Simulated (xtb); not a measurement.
# GFN2-xTB run of CH2ClFOSi (SMILES FC1(Cl)O[SiH2]1)

We compute a geometry optimisation of CH2ClFOSi. 

The results are computed with xtb 6.7.1 later snapshot.

3 further runs of the same task are left out: 3 set aside as unsound or not needed.

## Step 1: Starting point

CH2ClFOSi has 7 atoms, charge 0, and is taken as a singlet. SMILES: `FC1(Cl)O[SiH2]1`. Geometry: a rough force-field guess. The run starts from this shape.

Bond lengths: F1–C2 1.390 Å, C2–Cl3 1.720 Å, C2–O4 1.382 Å, C2–Si5 1.852 Å, O4–Si5 1.616 Å, Si5–H6 1.505 Å, Si5–H7 1.490 Å. Some angles: F1–C2–Cl3 113.9°, F1–C2–O4 121.1°, F1–C2–Si5 120.3°, Cl3–C2–O4 115.8°, Cl3–C2–Si5 117.0°, O4–C2–Si5 57.8°, C2–O4–Si5 75.8°, C2–Si5–O4 46.3°, C2–Si5–H6 120.4°, C2–Si5–H7 121.0°.

## Step 2: A structure relaxation at GFN2-xTB

xcontrol reads:

```
$chrg 0
$spin 0
$end
```

input.sdf reads:

```

     RDKit          3D

  7  7  0  0  0  0  0  0  0  0999 V2000
   -0.3415   -1.2343    1.5944 F   0  0  0  0  0  0  0  0  0  0  0  0
    0.2249   -0.7911    0.4045 C   0  0  1  0  0  0  0  0  0  0  0  0
    1.8479   -1.3117    0.1701 Cl  0  0  0  0  0  0  0  0  0  0  0  0
   -0.5357   -0.6589   -0.7415 O   0  0  0  0  0  0  0  0  0  0  0  0
   -0.2344    0.8632   -0.2888 Si  0  0  0  0  0  4  0  0  0  0  0  0
   -1.4898    1.5581    0.1664 H   0  0  0  0  0  0  0  0  0  0  0  0
    0.5898    1.5067   -1.3508 H   0  0  0  0  0  0  0  0  0  0  0  0
  2  1  1  1
  3  2  1  0
  4  2  1  0
  5  4  1  0
  5  2  1  0
  6  5  1  0
  7  5  1  0
M  END
$$$$
```

Command:

```
xtb -o --input xcontrol --gfn 2 --json --parallel 1 -- input.sdf | tee xtb.out
```

What it wrote:

```text
* xtb version 6.7.1
   ID    Z sym.   atoms
    1    9 F      1
    2    6 C      2
    3   17 Cl     3
    4    8 O      4
    5   14 Si     5
    6    1 H      6, 7

           -------------------------------------------------
          |                Calculation Setup                |
           -------------------------------------------------

          program call               : xtb -o --input xcontrol --gfn 2 --json --parallel 1 -- input.sdf
          coordinate file            : input.sdf
          omp threads                :                     1

           -------------------------------------------------
          |                 G F N 2 - x T B                 |
           -------------------------------------------------

      * Hamiltonian:
        H0-scaling (s, p, d)           1.850000    2.230000    2.230000
        zeta-weighting                 0.500000
      * Dispersion:
        s8                             2.700000
        a1                             0.520000
        a2                             5.000000
        s9                             5.000000
      * Repulsion:
        kExp                           1.500000    1.000000
        rExp                           1.000000
      * Coulomb:
        alpha                          2.000000
        third order                    shell-resolved
        anisotropic                    true
        a3                             3.000000
        a5                             4.000000
        cn-shift                       1.200000
        cn-exp                         4.000000
        max-rad                        5.000000

          ...................................................
          :                      SETUP                      :
          :.................................................:
          :  # basis functions                  34          :
          :  # atomic orbitals                  32          :
          :  # shells                           14          :
          :  # electrons                        30          :
          :  max. iterations                   250          :
          :  Hamiltonian                  GFN2-xTB          :
          :  restarted?                      false          :
          :  GBSA solvation                  false          :
          :  PC potential                    false          :
          :  electronic temp.          300.0000000     K    :
          :  accuracy                    1.0000000          :
          :  -> integral cutoff          0.2500000E+02      :
          :  -> integral neglect         0.1000000E-07      :
          :  -> SCF convergence          0.1000000E-05 Eh   :
          :  -> wf. convergence          0.1000000E-03 e    :
          :  Broyden damping             0.4000000          :
          :  net charge                          0          :
          :  unpaired electrons                  0          :
          ...................................................

 iter      E             dE          RMSdq      gap      omega  full diag
   1    -18.2209053 -0.182209E+02  0.858E+00    4.04       0.0  T
   2    -18.2822000 -0.612947E-01  0.441E+00    3.48       1.0  T
   3    -18.2802946  0.190546E-02  0.297E+00    3.89       1.0  T
[... 10 lines of this table left out ...]
  14    -18.2858184 -0.928090E-09  0.358E-04    3.76     105.7  T

   *** convergence criteria satisfied after 14 iterations ***

         #    Occupation            Energy/Eh            Energy/eV
      -------------------------------------------------------------
         1        2.0000           -1.0779810             -29.3334
       ...           ...                  ...                  ...
         9        2.0000           -0.5204569             -14.1624
        10        2.0000           -0.5167682             -14.0620
        11        2.0000           -0.5009274             -13.6309
[... 8 lines of this table left out ...]
        20                         -0.1507582              -4.1023
       ...                                ...                  ...
        32                          0.7593682              20.6635
      -------------------------------------------------------------
                  HL-Gap            0.1381697 Eh            3.7598 eV
             Fermi-level           -0.3271845 Eh           -8.9031 eV

 SCC (total)                   0 d,  0 h,  0 min,  0.005 sec
 SCC setup                      ...        0 min,  0.000 sec (  1.477%)
 Dispersion                     ...        0 min,  0.000 sec (  0.562%)
 classical contributions        ...        0 min,  0.000 sec (  0.107%)
 integral evaluation            ...        0 min,  0.001 sec ( 13.482%)
 iterations                     ...        0 min,  0.003 sec ( 60.627%)
 molecular gradient             ...        0 min,  0.001 sec ( 22.265%)
 printout                       ...        0 min,  0.000 sec (  1.239%)

[... 3 lines left out ...]
         :: total energy             -18.218558489117 Eh    ::
[... 32 lines left out ...]
          :   energy convergence         0.5000000E-05 Eh   :
          :   grad. convergence          0.1000000E-02 Eh/α :
[... 26 lines left out ...]
 * total energy  :   -18.2185585 Eh     change       -0.7071677E-10 Eh
[... 16 lines left out ...]
 * total energy  :   -18.2314528 Eh     change       -0.1289433E-01 Eh
[... 16 lines left out ...]
 * total energy  :   -18.2329899 Eh     change       -0.1537088E-02 Eh
[... 16 lines left out ...]
 * total energy  :   -18.2330560 Eh     change       -0.6605896E-04 Eh
[... 16 lines left out ...]
 * total energy  :   -18.2330647 Eh     change       -0.8708064E-05 Eh
[... 17 lines left out ...]
 * total energy  :   -18.2330661 Eh     change       -0.1431756E-05 Eh
[... 17 lines left out ...]
 * total energy  :   -18.2330676 Eh     change       -0.1535289E-05 Eh
[... 4 lines left out ...]
   *** GEOMETRY OPTIMIZATION CONVERGED AFTER 7 ITERATIONS ***
[... 2 lines left out ...]
 total energy gain   :        -0.0145091 Eh       -9.1046 kcal/mol
[... 15 lines left out ...]
 final structure:
[... 46 lines left out ...]
          |                Final Singlepoint                |
[... 18 lines left out ...]
          :  -> SCF convergence          0.1000000E-05 Eh   :
          :  -> wf. convergence          0.1000000E-03 e    :
[... 10 lines left out ...]
   *** convergence criteria satisfied after 3 iterations ***
[... 16 lines left out ...]
 SCC (total)                   0 d,  0 h,  0 min,  0.002 sec
 SCC setup                      ...        0 min,  0.000 sec (  1.689%)
 Dispersion                     ...        0 min,  0.000 sec (  0.594%)
 classical contributions        ...        0 min,  0.000 sec (  0.203%)
 integral evaluation            ...        0 min,  0.001 sec ( 25.475%)
 iterations                     ...        0 min,  0.001 sec ( 24.346%)
 molecular gradient             ...        0 min,  0.001 sec ( 44.363%)
 printout                       ...        0 min,  0.000 sec (  2.882%)

         :::::::::::::::::::::::::::::::::::::::::::::::::::::
         ::                     SUMMARY                     ::
         :::::::::::::::::::::::::::::::::::::::::::::::::::::
         :: total energy             -18.233067637126 Eh    ::
         :: gradient norm              0.000472651260 Eh/a0 ::
         :: HOMO-LUMO gap              3.708476220918 eV    ::
         ::.................................................::
         :: SCC energy               -18.301752995612 Eh    ::
         :: -> isotropic ES            0.056265191497 Eh    ::
         :: -> anisotropic ES         -0.004612910305 Eh    ::
         :: -> anisotropic XC         -0.006962084010 Eh    ::
         :: -> dispersion             -0.004374263122 Eh    ::
         :: repulsion energy           0.068685358486 Eh    ::
         :: add. restraining           0.000000000000 Eh    ::
         :: total charge              -0.000000000000 e     ::
         :::::::::::::::::::::::::::::::::::::::::::::::::::::

           -------------------------------------------------
          |                Property Printout                |
           -------------------------------------------------

    * Orbital Energies and Occupations

         #    Occupation            Energy/Eh            Energy/eV
      -------------------------------------------------------------
         1        2.0000           -1.0657738             -29.0012
       ...           ...                  ...                  ...
         3        2.0000           -0.8205154             -22.3274
         4        2.0000           -0.6801080             -18.5067
         5        2.0000           -0.6308187             -17.1654
[... 20 lines of this table left out ...]
        26                          0.0706159               1.9216
       ...                                ...                  ...
        32                          0.7944726              21.6187
      -------------------------------------------------------------
                  HL-Gap            0.1362840 Eh            3.7085 eV
             Fermi-level           -0.3328642 Eh           -9.0577 eV

     #   Z          covCN         q      C6AA      α(0)
     1   9          0.815    -0.216    11.402     3.989
     2   6          3.403     0.248    19.619     6.834
     3  17          0.946    -0.162   104.239    15.620
     4   8          1.626    -0.376    20.396     6.096
     5  14          3.515     0.518    99.582    19.279
     6   1          0.923    -0.004     3.133     2.768
     7   1          0.923    -0.008     3.192     2.794

 Mol. C6AA /au·bohr⁶  :       1270.499775
 Mol. C8AA /au·bohr⁸  :      47608.278423
 Mol. α(0) /au        :         57.379250

Wiberg/Mayer (AO) data.
largest (>0.10) Wiberg bond orders for each atom

 ---------------------------------------------------------------------------
     #   Z sym  total        # sym  WBO       # sym  WBO       # sym  WBO
 ---------------------------------------------------------------------------
     1   9      1.084 --     2      0.967
     2   6      3.748 --     4      0.993     1      0.967     3      0.950
                             5      0.776
     3  17      1.078 --     2      0.950
     4   8      2.210 --     5      1.071     2      0.993
     5  14      3.685 --     4      1.071     7      0.876     6      0.876
                             2      0.776
     6   1      1.000 --     5      0.876
     7   1      1.000 --     5      0.876
 ---------------------------------------------------------------------------

molecular dipole:
                 x           y           z       tot (Debye)
 q only:       -0.223       1.962      -0.339
   full:       -0.244       1.664      -0.461       4.432
molecular quadrupole (traceless):
                xx          xy          yy          xz          yz          zz
 q only:       -0.620      -0.040       0.977       0.007       0.020      -0.357
  q+dip:       -0.467      -0.818       1.801      -0.937       0.218      -1.334
   full:       -0.741      -1.393       1.997       0.150      -0.198      -1.257

           -------------------------------------------------
          |                Geometry Summary                 |
           -------------------------------------------------

      molecular mass/u    :      112.5628618
   center of mass at/Å    :        0.3885635      -0.5688261       0.1533911
  moments of inertia/u·Å² :        0.9394924E+02   0.2047683E+03   0.2555129E+03
rotational constants/cm⁻¹ :        0.1794334E+00   0.8232540E-01   0.6597567E-01

 * 7 selected distances

     #   Z          #   Z                                           value/Å
     1   9          2   6                                         1.3515325 (min)
     2   6          3  17                                         1.7479010
     2   6          4   8                                         1.4107082
     2   6          5  14                                         1.8609062 (max)
     4   8          5  14                                         1.6672682
     5  14          6   1                                         1.4435455
     5  14          7   1                                         1.4426992

 * 6 distinct bonds (by element types)

   Z      Z             #   av. dist./Å        max./Å        min./Å
   6 C    8 O           1     1.4107082     1.4107082     1.4107082
   6 C    9 F           1     1.3515325     1.3515325     1.3515325
   1 H   14 Si          2     1.4431223     1.4435455     1.4426992
   6 C   14 Si          1     1.8609062     1.8609062     1.8609062
   8 O   14 Si          1     1.6672682     1.6672682     1.6672682
   6 C   17 Cl          1     1.7479010     1.7479010     1.7479010

optimized geometry written to: xtbopt.sdf

           -------------------------------------------------
          | TOTAL ENERGY              -18.233067637126 Eh   |
          | GRADIENT NORM               0.000472651260 Eh/α |
          | HOMO-LUMO GAP               3.708476220918 eV   |
           -------------------------------------------------

------------------------------------------------------------------------
------------------------------------------------------------------------
 total:
 * wall-time:     0 d,  0 h,  0 min,  0.035 sec
 *  cpu-time:     0 d,  0 h,  0 min,  0.035 sec
 * ratio c/w:     0.999 speedup
 SCF:
 * wall-time:     0 d,  0 h,  0 min,  0.005 sec
 *  cpu-time:     0 d,  0 h,  0 min,  0.005 sec
 * ratio c/w:     1.000 speedup
 ANC optimizer:
 * wall-time:     0 d,  0 h,  0 min,  0.024 sec
 *  cpu-time:     0 d,  0 h,  0 min,  0.024 sec
 * ratio c/w:     0.999 speedup
```

Standard error:

```text
normal termination of xtb
```

It took 0.046 s on 1 thread of Arm Neoverse V2, shared host.

The path in brief:

| step | energy from the first frame kept (eV) |
| --- | --- |
| 0 | 0.0000 |
| 1 | -0.3509 |
| 2 | -0.3927 |
| 3 | -0.3945 |
| 4 | -0.3947 |
| 5 | -0.3948 |
| 6 | -0.3948 |

After the run. Bond lengths: F1–C2 1.352 Å, C2–Cl3 1.748 Å, C2–O4 1.411 Å, C2–Si5 1.861 Å, O4–Si5 1.667 Å, Si5–H6 1.444 Å, Si5–H7 1.443 Å. Some angles: F1–C2–Cl3 109.9°, F1–C2–O4 111.8°, F1–C2–Si5 122.7°, Cl3–C2–O4 113.9°, Cl3–C2–Si5 125.7°, O4–C2–Si5 59.4°, C2–O4–Si5 73.9°, C2–Si5–O4 46.7°, C2–Si5–H6 115.8°, C2–Si5–H7 115.2°.

## Step 3: Results

At GFN2-xTB:

| quantity | value |
| --- | --- |
| total energy at the end | -18.23307 Eh |
| dipole moment | 4.43 D |
| HOMO energy | -10.91 eV |
| LUMO energy | -7.20 eV |
| HOMO–LUMO gap | 3.71 eV |
| dispersion energy | -11.48 kJ/mol |
| mean polarisability (D4 model) | 57.4 bohr³ |

What this shows: At the final geometry: Bond lengths: F1–C2 1.352 Å, C2–Cl3 1.748 Å, C2–O4 1.411 Å, C2–Si5 1.861 Å, O4–Si5 1.667 Å, Si5–H6 1.444 Å, Si5–H7 1.443 Å. Some angles: F1–C2–Cl3 109.9°, F1–C2–O4 111.8°, F1–C2–Si5 122.7°, Cl3–C2–O4 113.9°, Cl3–C2–Si5 125.7°, O4–C2–Si5 59.4°, C2–O4–Si5 73.9°, C2–Si5–O4 46.7°, C2–Si5–H6 115.8°, C2–Si5–H7 115.2°. The optimisation took 7 steps and changed the energy by -0.395 eV. Mulliken charges run from -0.38 on O4 to +0.52 on Si5.
